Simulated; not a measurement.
**LiTaO2: what a guessed cell relaxes into**

Where does this trial cell of LiTaO2 go when cell and atoms are let free?

Computed with an electronic-structure code (DFT PBE, scalar-relativistic, plane waves, PAW, unless a step's input says otherwise).

### Step 1. The system as given

The structure is hexagonal, space group P6/mmm (No. 191). The conventional cell has a = 3.681 Å, b = 3.681 Å, c = 4.327 Å, α = 90.00°, β = 90.00°, γ = 120.00°. Li (site symmetry 6/mmm) has 6 O at 2.13 Å and 2 Ta at 2.16 Å as nearest neighbours. Ta (site symmetry 6/mmm) is surrounded by 2 Li at 2.16 Å. O (site symmetry -6m2) has 3 Li at 2.13 Å and 3 O at 2.13 Å as nearest neighbours.

Structure file:

```
CELL_PARAMETERS angstrom
3.68081 0.00000 0.00000
-1.84041 3.18768 0.00000
0.00000 0.00000 4.32690
ATOMIC_POSITIONS crystal
Li 0.00000 0.00000 0.00000
Ta 0.00000 0.00000 0.50000
O 0.33333 0.66667 0.00000
O 0.66667 0.33333 0.00000
```

Recipe of the guess: random cell by space group and Wyckoff sites (P6/mmm, No. 191). Its size is a rough estimate.

### Step 2. Probe: one point on a coarse mesh

input.yaml reads:

```yaml
crystal:
  lattice:
    - [3.68081481, 0.0, 0.0]
    - [-1.8404074, 3.18767913, 0.0]
    - [0.0, 0.0, 4.32689643]
  atoms:
    - { symbol: Li, position: [0.0, 0.0, 0.0] }
    - { symbol: Ta, position: [0.0, 0.0, 0.5] }
    - { symbol: O, position: [0.33333333, 0.66666667, 0.0] }
    - { symbol: O, position: [0.66666667, 0.33333333, 0.0] }
basis:
  ecutwfc: 420
kpoints:
  mp_grid: { grid: [6, 6, 4] }
hamiltonian:
  xc: pbe
scf:
  occupations: { method: gaussian, width: 0.1 }
  lower_state_search: "off"
output:
  forces: true
  stress: true
  eigenvalues: true
```

Launch:

```console
> dft run input.yaml --threads 1 --pin off --max-ram 2048MiB --backend cpu --events-out ev --progress --plain --runs-dir out
```

What it wrote, shortened:

```text
Warning: RAYON_NUM_THREADS=1 ignored (pool sized by the plan → 1); use --threads N
[...]
Pseudopotentials: kind: paw
Pseudopotential: Li, paw, valence charge 3, recommended cutoff 420 eV (normal), Li.paw
Pseudopotential: Ta, paw, valence charge 13, recommended cutoff 420 eV (normal), Ta.paw
Pseudopotential: O, paw, valence charge 6, recommended cutoff 420 eV (normal), O.paw
Functional definition: PBE
[...]
Crystal: 4 atoms, lattice volume = 50.769 Å³
Basis set: ecut = 420 eV, 987 PW (Γ), exchange–correlation on 50×50×60 points (8 copies of the dense FFT grid, shifted against one another)
Bands: 18, of which v1, the nominal top of the filled ones, is band 14 counted from 1 (13 counted from 0)
Symmetry: 24 space group operations
[...]
E sigma→0 (E₀):  -11261.673995 eV
Entropy (-TS):   -0.036445 eV (-9.111 meV/atom)
Fermi energy:    9.365489 eV
[...]
--- Forces (eV/Å), atoms counted from 1 ---
  atom   1  Li     0.00000000     0.00000000     0.00000000
  atom   2  Ta     0.00000000     0.00000000     0.00000000
  atom   3  O      0.00000000    -0.00000000     0.00000000
  atom   4  O     -0.00000000     0.00000000     0.00000000
[...]
--- Stress (GPa, compression-positive) ---
      -15.808347       0.000000       0.000000
       -0.000000     -15.808347       0.000000
        0.000000       0.000000      10.091766
  P = ⅓ Tr σ = -7.1750 GPa (-71.750 kbar)
--- Band table (eV; the first three rows and the last of 21) ---
  k-point 0: bands = ["-60.2175", "-36.0504", "-26.6597", "-26.5826", "-26.5826", "-9.9684", "-6.2495", "4.5763", "4.7653", "4.7653", "5.8150", "7.8892", "7.8892", "8.0104", "9.4248", "9.5109", "9.5109", "10.1182"]
[...]
```

It took 1.3 s on 1 thread of Arm Neoverse V1, shared host; peak memory 0.3 GiB.

The probe gives pressure -7.2 GPa, largest force 0.00 eV/Å, gap on this mesh none (metal). A cheap, loose relaxation comes first.

### Step 3. Spin check on a coarse mesh

Changes to input.yaml since step 2:

```diff
@@ -7,3 +7,3 @@
     - { symbol: Li, position: [0.0, 0.0, 0.0] }
-    - { symbol: Ta, position: [0.0, 0.0, 0.5] }
+    - { symbol: Ta, position: [0.0, 0.0, 0.5], spin: 1.0 }
     - { symbol: O, position: [0.33333333, 0.66666667, 0.0] }
@@ -23 +23,4 @@
   eigenvalues: true
+  populations: true
+magnetization:
+  spin_polarized: true
```

Launch:

```console
> dft run input.yaml --threads 1 --pin off --max-ram 2048MiB --backend cpu --events-out ev --progress --plain --runs-dir out
```

What it wrote, shortened:

```text
[...]
SCF converged after 16 iterations
Magnetization: 1.0096 μB (14.5048 up, 13.4952 down)
Absolute magnetization: 1.2461 μB (∫|ρ↑−ρ↓|, with the PAW one-centre terms)
Spin contamination: 0.0452 ħ² per cell (⟨S²⟩ above its minimum at these occupations)
[...]
  k-point 0 ↑: bands = ["-60.3651", "-36.2291", "-26.9394", "-26.7714", "-26.7714", "-9.9162", "-6.1778", "4.5959", "4.7971", "4.7971", "5.6320", "7.9189", "7.9189", "8.0901", "8.9187", "9.2833", "9.2833", "9.7795", "9.7795"]
[...]
--- Löwdin populations: 4 sites ---
  site symbol       q [e]    m [muB]
     0     Li      2.3569     0.0276
     1     Ta     12.3362     1.0841
     2      O      6.5615    -0.0610
     3      O      6.5615    -0.0610
  spilling = 0.006569 (of n_electrons = 28.000000)
```

Wall time 4.8 s (1 thread of Arm Neoverse V1, shared host); peak memory 0.31 GiB.

Per atom:

```tsv
atom	moment in the atom's sphere (μB)	Löwdin electrons
Li1	0.07	2.36
Ta2	0.47	12.34
O3	-0.06	6.56
O4	-0.06	6.56
```

The Löwdin counts miss 0.18 of the 28 electrons, which the atomic orbitals do not span, so they are no charges.

The same cell is solved with trial moments on Ta. The largest site moment that stays is 0.47 μB and the cell's total 1.01 μB. The workflow keeps spin only above 0.25 μB on a site, so spin is kept from here on.

### Step 4. Rough relaxation on the coarse mesh

Changes to input.yaml since step 3:

```diff
@@ -26 +26,6 @@
   spin_polarized: true
+relax:
+  adjacent_minimum: "off"
+  f_tol: 0.04
+  max_steps: 70
+  cell: { stress_tol: 0.4 }
```

Launch:

```console
> dft run input.yaml --threads 1 --pin off --max-ram 2048MiB --backend cpu --events-out ev --progress --plain --runs-dir out
```

What it wrote:

```text
Warning: RAYON_NUM_THREADS=1 ignored (pool sized by the plan → 1); use --threads N
Engine: dft, aarch64-unknown-linux-gnu
[... 5 set-up lines as earlier in the session ...]
  parameter kappa = 0.804
  parameter beta = 0.06672455060314922
  exchange = pbe_x(kappa = kappa, mu = beta*pi^2/3)
  correlation = pbe_c(beta = beta)
Crystal: 4 atoms, lattice volume = 50.769 Å³
Basis set: ecut = 420 eV, 987 PW (Γ), exchange–correlation on 50×50×60 points (8 copies of the dense FFT grid, shifted against one another)
Bands: 19, of which v1, the nominal top of the filled ones, is band 14 counted from 1 (13 counted from 0)
[... 1 set-up line as earlier in the session ...]
Space group: P6/mmm (ITA 191), of the structure as read, at distance tolerance 3.7e-5 Å
Magnetic group: BNS 191.233 (UNI 1463), of the structure as read, at distance tolerance 3.7e-5 Å
k-points: 21 of 144
Non-local potential: Li, projectors of the file, l = 0: 3, l = 1: 2, l = 2: 1
Non-local potential: Ta, projectors of the file, l = 0: 3, l = 1: 2, l = 2: 2, l = 3: 1
Non-local potential: O, projectors of the file, l = 0: 2, l = 1: 2, l = 2: 1
PAW form: soft (Blöchl's): semilocal exchange-correlation on the pseudo side does not see the compensation charge
PAW one-centre angular grid: Li, 110 points (default); XC on 64 Gauss nodes
PAW one-centre angular grid: Ta, 590 points (default); XC on 64 Gauss nodes
PAW one-centre angular grid: O, 110 points (default); XC on 64 Gauss nodes
Initial density: superposition of atomic densities (chi_scale 0.1, normalization cell, long waves kept (reshape's long-wave potential 0.04 eV rms))
Starting moments: Σ|m| = 1 μB on 1 of 4 sites
Initial wavefunctions: pseudopotential atomic-orbital guess
Functional: x = pbe(κ = 0.804, μ = 0.2195149727645171), c = pbe(β = 0.06672455060314922)
SCF iter   1: F=—  HF=-11270.022977 eV  |F-HF|=—  |Δ(HF+E_count)|=         —  Δρ=1.81e-1 (↑1.70e-1 ↓1.81e-1)  dr2=1.15e2  dr2_m=1.13e-1  M=0.764 μB ∫|m|=0.814 μB  β_m=0.30  ethr=3.10e-3  ⟨swp⟩=5.5  Hψ=3516  notcnv=0
preconditioner: auto → Kerker (q_TF=auto, 2.471 Å⁻¹)  [metal: Δε(μ)=0.032 eV  Ē_g=6.593 eV  σ=0.100 eV  W_gap=0.18  n_scr=20 (ndim 8)  ℏωp=22.1 eV  f_vac=0.000  D(μ)=3.44/eV (n_scr^D=28)]
spin=Collinear: Kerker preconditioning applied to the charge; magnetization (m = ρ↑ − ρ↓) channel mixes plain (no charge-response kernel on spin).
SCF iter   2: F=—  HF=-11264.311716 eV  |F-HF|=—  |Δ(HF+E_count)|=    5.71e0  Δρ=1.03e-1 (↑1.03e-1 ↓9.63e-2)  dr2=2.64e1  dr2_m=1.52e-1  M=0.402 μB ∫|m|=0.430 μB  β_m=0.30  ethr=3.10e-3  ⟨swp⟩=3.6  Hψ=2093  notcnv=0  defer=11
SCF iter   3: F=—  HF=-11261.824918 eV  |F-HF|=—  |Δ(HF+E_count)|=    2.49e0  Δρ=2.31e-2 (↑2.31e-2 ↓2.20e-2)  dr2=7.10e-1  dr2_m=4.84e-2  M=0.569 μB ∫|m|=0.569 μB  β_m=0.30  ethr=3.10e-3  ⟨swp⟩=2.3  Hψ=1723  notcnv=0  defer=18
SCF iter   4: F=—  HF=-11261.752734 eV  |F-HF|=—  |Δ(HF+E_count)|=   7.22e-2  Δρ=1.35e-2 (↑1.35e-2 ↓1.33e-2)  dr2=2.19e-1  dr2_m=1.78e-2  M=0.698 μB ∫|m|=0.698 μB  β_m=0.30  ethr=2.53e-3  ⟨swp⟩=1.6  Hψ=1134  notcnv=0  defer=6
SCF iter   5: F=—  HF=-11261.724354 eV  |F-HF|=—  |Δ(HF+E_count)|=   2.84e-2  Δρ=6.56e-3 (↑5.93e-3 ↓6.56e-3)  dr2=3.05e-2  dr2_m=9.86e-3  M=0.855 μB ∫|m|=0.855 μB  β_m=1.00  ethr=7.84e-4  ⟨swp⟩=2.0  Hψ=965  notcnv=0  defer=6
SCF iter   6: F=—  HF=-11261.738412 eV  |F-HF|=—  |Δ(HF+E_count)|=   1.41e-2  Δρ=4.30e-3 (↑1.96e-3 ↓4.30e-3)  dr2=1.29e-2  dr2_m=2.83e-3  M=0.955 μB ∫|m|=0.959 μB  β_m=1.00  ethr=1.09e-4  ⟨swp⟩=2.2  Hψ=1472  notcnv=0  defer=5
SCF iter   7: F=—  HF=-11261.744114 eV  |F-HF|=—  |Δ(HF+E_count)|=   5.70e-3  Δρ=2.59e-3 (↑1.71e-3 ↓2.59e-3)  dr2=1.27e-3  dr2_m=1.74e-3  M=0.990 μB ∫|m|=1.038 μB  β_m=1.00  ethr=4.62e-5  ⟨swp⟩=1.5  Hψ=975  notcnv=0  defer=5
SCF iter   8: F=—  HF=-11261.747129 eV  |F-HF|=—  |Δ(HF+E_count)|=   3.02e-3  Δρ=2.14e-3 (↑2.14e-3 ↓8.75e-4)  dr2=1.69e-3  dr2_m=8.87e-4  M=1.001 μB ∫|m|=1.105 μB  β_m=1.00  ethr=4.53e-6  ⟨swp⟩=2.0  Hψ=1352  notcnv=0  defer=5
SCF iter   9: F=—  HF=-11261.747771 eV  |F-HF|=—  |Δ(HF+E_count)|=   6.42e-4  Δρ=9.12e-4 (↑9.12e-4 ↓8.39e-4)  dr2=4.36e-5  dr2_m=3.43e-4  M=1.004 μB ∫|m|=1.145 μB  β_m=0.30  ethr=4.53e-6  ⟨swp⟩=1.5  Hψ=973  notcnv=0  defer=5
Mixer restart at iter 9: flushing history
spin-set hold released at iteration 9 (site moments contracting): the magnetisation degrees of freedom join the quasi-Newton model from the next iteration; the mixer history was flushed
SCF iter  10: F=—  HF=-11261.748145 eV  |F-HF|=—  |Δ(HF+E_count)|=   3.74e-4  Δρ=8.46e-4 (↑8.46e-4 ↓8.42e-4)  dr2=2.51e-5  dr2_m=3.22e-4  M=1.005 μB ∫|m|=1.155 μB  β_m=0.43  ethr=1.56e-7  ⟨swp⟩=2.0  Hψ=1128  notcnv=0  defer=5
SCF iter  11: F=—  HF=-11261.748873 eV  |F-HF|=—  |Δ(HF+E_count)|=   7.28e-4  Δρ=7.95e-4 (↑7.95e-4 ↓4.40e-4)  dr2=1.23e-4  dr2_m=1.74e-4  M=1.007 μB ∫|m|=1.195 μB  β_m=0.79  ethr=8.98e-8  ⟨swp⟩=2.5  Hψ=1444  notcnv=0  defer=5
SCF iter  12: F=—  HF=-11261.749145 eV  |F-HF|=—  |Δ(HF+E_count)|=   2.72e-4  Δρ=5.75e-4 (↑2.40e-4 ↓5.75e-4)  dr2=4.73e-4  dr2_m=1.50e-5  M=1.009 μB ∫|m|=1.227 μB  β_m=0.73  ethr=8.98e-8  ⟨swp⟩=2.5  Hψ=1451  notcnv=0  defer=5
SCF iter  13: F=—  HF=-11261.749132 eV  |F-HF|=—  |Δ(HF+E_count)|=   1.30e-5  Δρ=5.45e-5 (↑5.45e-5 ↓4.53e-5)  dr2=3.44e-7  dr2_m=1.04e-6  M=1.009 μB ∫|m|=1.242 μB  β_m=0.86  ethr=8.98e-8  ⟨swp⟩=2.0  Hψ=1255  notcnv=0  defer=5
SCF iter  14: F=—  HF=-11261.749256 eV  |F-HF|=—  |Δ(HF+E_count)|=   1.24e-4  Δρ=2.03e-5 (↑2.03e-5 ↓1.17e-5)  dr2=1.02e-7  dr2_m=1.01e-7  M=1.010 μB ∫|m|=1.245 μB  β_m=0.93  ethr=3.57e-10  ⟨swp⟩=6.8  Hψ=3841  notcnv=0
iter 15 did not close the SCF: its close was put off for a magnetic moment that had not settled (scf_convergence_deferred on its scf_iter line)
SCF iter  15: F=-11261.749256 eV  HF=-11261.749256 eV  |F-HF|=1.35e-9  |Δ(HF+E_count)|=   2.18e-7  Δρ=3.59e-6 (↑3.59e-6 ↓2.62e-6)  dr2=5.82e-9  dr2_m=2.84e-9  M=1.010 μB ∫|m|=1.246 μB  β_m=0.95  ethr=3.57e-10  ⟨swp⟩=4.6  Hψ=2854  notcnv=0
SCF iter  16: F=-11261.749256 eV  HF=-11261.749256 eV  |F-HF|=8.51e-10  |Δ(HF+E_count)|=   7.88e-9  Δρ=1.20e-6 (↑1.10e-6 ↓1.20e-6)  dr2=4.10e-10  dr2_m=5.14e-10  M=1.010 μB ∫|m|=1.246 μB  ethr=2.08e-11  ⟨swp⟩=1.0  Hψ=2331  notcnv=0
SCF 1 converged in 16 iterations: F = -11261.749256 eV  dr2 = 4.10e-10
relax step   1: F+E_penalty+E_count = -11261.74925618 eV  Δ(F+E_penalty+E_count) = +0.000e0 eV  max|allowed force component| = 4.441e-16 eV/Å  Δτ_max = 0.0000 Å  P = -6.908 GPa  Ω = 50.769 Å³  (16 SCF iters, dr2 threshold 1.00e-7 eV, accepted)
[... from here on, the SCF cycles and remarks between the steps are left out ...]
relax step   2: F+E_penalty+E_count = -11262.18906571 eV  Δ(F+E_penalty+E_count) = -4.398e-1 eV  max|allowed force component| = 2.498e-16 eV/Å  Δτ_max = 0.0000 Å  P = -0.441 GPa  Ω = 47.761 Å³  energy of the carried Pulay correction = +9.400e-3 eV  (16 SCF iters, dr2 threshold 4.00e-7 eV, accepted)
relax step   3: F+E_penalty+E_count = -11262.39250811 eV  Δ(F+E_penalty+E_count) = -2.034e-1 eV  max|allowed force component| = 2.220e-16 eV/Å  Δτ_max = 0.0000 Å  P = +1.176 GPa  Ω = 47.916 Å³  energy of the carried Pulay correction = +8.748e-3 eV  (12 SCF iters, dr2 threshold 4.00e-7 eV, accepted)
relax step   4: F+E_penalty+E_count = -11262.48488612 eV  Δ(F+E_penalty+E_count) = -9.238e-2 eV  max|allowed force component| = 1.434e-16 eV/Å  Δτ_max = 0.0000 Å  P = +0.975 GPa  Ω = 48.840 Å³  energy of the carried Pulay correction = +5.617e-3 eV  (10 SCF iters, dr2 threshold 4.00e-7 eV, accepted)
relax step   5: F+E_penalty+E_count = -11262.48631065 eV  Δ(F+E_penalty+E_count) = -1.425e-3 eV  max|allowed force component| = 8.789e-17 eV/Å  Δτ_max = 0.0000 Å  P = -0.503 GPa  Ω = 49.694 Å³  energy of the carried Pulay correction = +2.861e-3 eV  (10 SCF iters, dr2 threshold 4.00e-7 eV, accepted)
relax step   6: F+E_penalty+E_count = -11262.48757290 eV  Δ(F+E_penalty+E_count) = -1.262e-3 eV  max|allowed force component| = 1.758e-16 eV/Å  Δτ_max = 0.0000 Å  P = +0.065 GPa  Ω = 49.421 Å³  energy of the carried Pulay correction = +3.730e-3 eV  (7 SCF iters, dr2 threshold 4.00e-7 eV, accepted)
relax step   7: F+E_penalty+E_count = -11262.54050146 eV  Δ(F+E_penalty+E_count) = -5.293e-2 eV  max|allowed force component| = 6.939e-17 eV/Å  Δτ_max = 0.0000 Å  P = +1.179 GPa  Ω = 49.421 Å³  stress off target by 3.42e0 GPa  SCF on the basis re-selected at this cell (its energy is not comparable with the rows above)  (9 SCF iters)
relax step   8: F+E_penalty+E_count = -11262.54894681 eV  Δ(F+E_penalty+E_count) = -8.445e-3 eV  max|allowed force component| = 1.943e-16 eV/Å  Δτ_max = 0.0000 Å  P = +0.264 GPa  Ω = 50.205 Å³  energy of the carried Pulay correction = -2.716e-3 eV  (9 SCF iters, dr2 threshold 4.00e-7 eV, accepted)
relax step   9: F+E_penalty+E_count = -11262.54950837 eV  Δ(F+E_penalty+E_count) = -5.616e-4 eV  max|allowed force component| = 1.110e-16 eV/Å  Δτ_max = 0.0000 Å  P = +0.035 GPa  Ω = 50.514 Å³  energy of the carried Pulay correction = -3.837e-3 eV  (7 SCF iters, dr2 threshold 4.00e-7 eV, accepted)
relax step  10: F+E_penalty+E_count = -11262.55435113 eV  Δ(F+E_penalty+E_count) = -4.843e-3 eV  max|allowed force component| = 1.480e-16 eV/Å  Δτ_max = 0.0000 Å  P = +0.197 GPa  Ω = 50.514 Å³  stress off target by 5.02e-1 GPa  SCF on the basis re-selected at this cell (its energy is not comparable with the rows above)  (6 SCF iters)
relax step  11: F+E_penalty+E_count = -11262.55388374 eV  Δ(F+E_penalty+E_count) = +4.674e-4 eV  max|allowed force component| = 1.850e-16 eV/Å  Δτ_max = 0.0000 Å  P = -0.019 GPa  Ω = 50.745 Å³  energy of the carried Pulay correction = -8.263e-4 eV  (7 SCF iters, dr2 threshold 4.00e-7 eV, accepted)
relax step  12: F+E_penalty+E_count = -11262.55479574 eV  Δ(F+E_penalty+E_count) = -9.120e-4 eV  max|allowed force component| = 1.850e-16 eV/Å  Δτ_max = 0.0000 Å  P = -0.008 GPa  Ω = 50.745 Å³  stress off target by 1.99e-2 GPa  SCF on the basis re-selected at this cell (its energy is not comparable with the rows above)  (4 SCF iters)
basis re-selected at this cell: Δ(F+E_penalty+E_count) = -9.120e-4 eV, ΔP = +0.011 GPa vs the last step (what re-selecting the basis moved, of the pressure what is left beyond the Pulay correction that the steps carried, after the strain that the cell walked since its last selection, with what the two solves' SCF thresholds leave and, on support functions, any second-order correction that the steps lacked; it is no measure of the basis error at this ecutwfc). This SCF's stress stands 1.99e-2 GPa from its target on what of the cell is left free (relax.cell.stress_tol is 4.00e-1 GPa) and its largest allowed force component is 1.85e-16 eV/Å (relax.f_tol is 4.00e-2 eV/Å): within both
SCF converged after 4 iterations
Magnetization: 1.5271 μB (14.7636 up, 13.2364 down)
Absolute magnetization: 1.8118 μB (∫|ρ↑−ρ↓|, with the PAW one-centre terms)
Spin contamination: 0.1296 ħ² per cell (⟨S²⟩ above its minimum at these occupations)
Per-site moments (μB) at R_I (Å): [(0.024679509275247122, 0.8076959094360312), (0.8690087862112174, 1.0507291423831628), (-0.0646871113382497, 0.8076959094360312), (-0.06468711133824981, 0.8076959094360312)]
Free energy (F): -11262.554796 eV
Harris-Foulkes:  -11262.554796 eV  (|F-HF|=2.93e-10)
Internal energy: -11262.544528 eV  (E = F + TS)
E sigma→0 (E₀):  -11262.549662 eV
Entropy (-TS):   -0.010268 eV (-2.567 meV/atom)
Fermi energy:    9.168834 eV
--- Per-component energies (eV) ---
  E_band       = -294.223868
  E_kinetic    = 726.560916
  E_local      = -1526.694000  (includes V_loc(G=0)·N_el)
  E_nonlocal   = 77.437472
  E_hartree    = 509.684503
  E_xc         = -371.926187
  E_vxc        = -399.740950  (∫ρ·V_xc dr)
  E_paw        = -8729.282104  (= ΣΔE_a)
  E_vpaw       = -191.160746  (= ΣTr[D̂ρ^β])
  E_aug_tail   = 0.004544  (compensation charges beyond the density's cutoff)
  E_ewald      = -1948.329673
  E_smearing   = -0.010268  (= −TS)
  E_closure    = -0.000000  (closes the sum)
  Σ components = -11262.554796   (vs F -11262.554796, Δ=0.00e0)
--- Forces (eV/Å), atoms counted from 1 ---
  atom   1  Li    -0.00000000    -0.00000000    -0.00000000
  atom   2  Ta     0.00000000     0.00000000     0.00000000
  atom   3  O      0.00000000     0.00000000    -0.00000000
  atom   4  O     -0.00000000    -0.00000000     0.00000000
  max |Σ_I F_I| component: 9.25e-18 eV/Å
--- Stress (GPa, compression-positive) ---
       -0.019911       0.000000       0.000000
        0.000000      -0.019911       0.000000
        0.000000       0.000000       0.016607
  P = ⅓ Tr σ = -0.0077 GPa (-0.077 kbar)
--- Band table (eV; the first three rows and the last of 42) ---
  k-point 0 ↑: bands = ["-60.2233", "-35.2247", "-26.9628", "-26.4752", "-26.4752", "-10.8278", "-5.3514", "3.7091", "4.2510", "4.3553", "4.3553", "8.2497", "8.3382", "8.3382", "8.6983", "9.0831", "9.0831", "10.3208", "10.3208"]
  k-point 1 ↑: bands = ["-60.2233", "-35.2258", "-26.9599", "-26.4752", "-26.4752", "-10.8146", "-5.3510", "2.6089", "4.3676", "4.3676", "5.4834", "8.1880", "8.1880", "8.6778", "8.6821", "9.0417", "9.0417", "10.5497", "10.5497"]
  k-point 2 ↑: bands = ["-60.2233", "-35.2268", "-26.9570", "-26.4752", "-26.4752", "-10.8013", "-5.3505", "2.1042", "4.3806", "4.3806", "6.0140", "8.0609", "8.0609", "8.6666", "9.0004", "9.0004", "9.6505", "10.7571", "10.7571"]
  k-point 20 ↓: bands = ["-59.7166", "-35.1768", "-26.0852", "-25.9973", "-25.9973", "-8.8485", "-8.8485", "2.6758", "5.8932", "5.8932", "6.8905", "6.8905", "9.5368", "9.7659", "9.7659", "9.9313", "9.9313", "11.1402", "12.8777"]
--- Relaxed structure (9 steps of the walk, 9 accepted, 3 SCFs on fresh bases) ---
  F+E_penalty+E_count = -11262.55479574 eV   max|allowed force component| = 1.850e-16 eV/Å   (the final SCF, on the basis selected at the relaxed cell)
  cell:  # Å, volume = 50.7454 Å³
    - [3.3914432780818347, -2.659806129935666e-9, 0.0]
    - [-1.6957216367374575, 2.937076035642744, 0.0]
    - [0.0, 0.0, 5.094444326706244]
  atoms:
    - { symbol: Li, position: [-1.741436896128234e-34, -6.922888538187082e-35, 0.0] }
    - { symbol: Ta, position: [-2.9906224948957882e-34, -1.3845777315663122e-35, 0.5] }
    - { symbol: O, position: [0.33333333333333337, 0.6666666666666666, 0.0] }
    - { symbol: O, position: [0.6666666666666665, 0.33333333333333326, 0.0] }
--- Löwdin populations: 4 sites ---
  site symbol       q [e]    m [muB]
     0     Li      2.3409     0.0248
     1     Ta     12.4325     1.6009
     2      O      6.5148    -0.0728
     3      O      6.5148    -0.0728
  spilling = 0.007039 (of n_electrons = 28.000000)
```

Run time: 39 s. Hardware: 1 thread of Arm Neoverse V1, shared host; peak memory 0.32 GiB.

The steps of the relaxation:

| step | E - E(step 1) (eV/cell) | largest force component (eV/Å) | pressure (GPa) | volume (Å³) |
| --- | --- | --- | --- | --- |
| 1 | 0.0000 | 0.0000 | -6.91 | 50.77 |
| 2 | -0.4398 | 0.0000 | -0.44 | 47.76 |
| 3 | -0.6433 | 0.0000 | 1.18 | 47.92 |
| 4 | -0.7356 | 0.0000 | 0.98 | 48.84 |
| 5 | -0.7371 | 0.0000 | -0.50 | 49.69 |
| 6 | -0.7383 | 0.0000 | 0.06 | 49.42 |
| 7 | -0.7912 | 0.0000 | 1.18 | 49.42 |
| 8 | -0.7997 | 0.0000 | 0.26 | 50.21 |
| 9 | -0.8003 | 0.0000 | 0.03 | 50.51 |
| 10 | -0.8051 | 0.0000 | 0.20 | 50.51 |
| 11 | -0.8046 | 0.0000 | -0.02 | 50.75 |
| 12 | -0.8055 | 0.0000 | -0.01 | 50.75 |

Step 1 is the start. Steps 7, 10, 12 each repeat the geometry before them on a plane-wave basis chosen anew, so the energy can jump there without any move.

|  | before | after | change |
| --- | --- | --- | --- |
| a (Å) | 3.681 | 3.391 | -7.9 % |
| b (Å) | 3.681 | 3.391 | -7.9 % |
| c (Å) | 4.327 | 5.094 | +17.7 % |
| volume (Å³/atom) | 12.69 | 12.69 | 0.0 % |
| shortest distance (Å) | 2.125 | 1.958 | -7.9 % |
| space group (0.01 Å) | P6/mmm | P6/mmm | same |

The run keeps the 24 symmetry operations of the start, so it could not have lowered the symmetry.

Per atom:

```tsv
atom	moment in the atom's sphere (μB)	Löwdin electrons
Li1	0.02	2.34
Ta2	0.87	12.43
O3	-0.06	6.51
O4	-0.06	6.51
```

The Löwdin counts miss 0.20 of the 28 electrons, which the atomic orbitals do not span, so they are no charges.

[end of part 1 of 3]
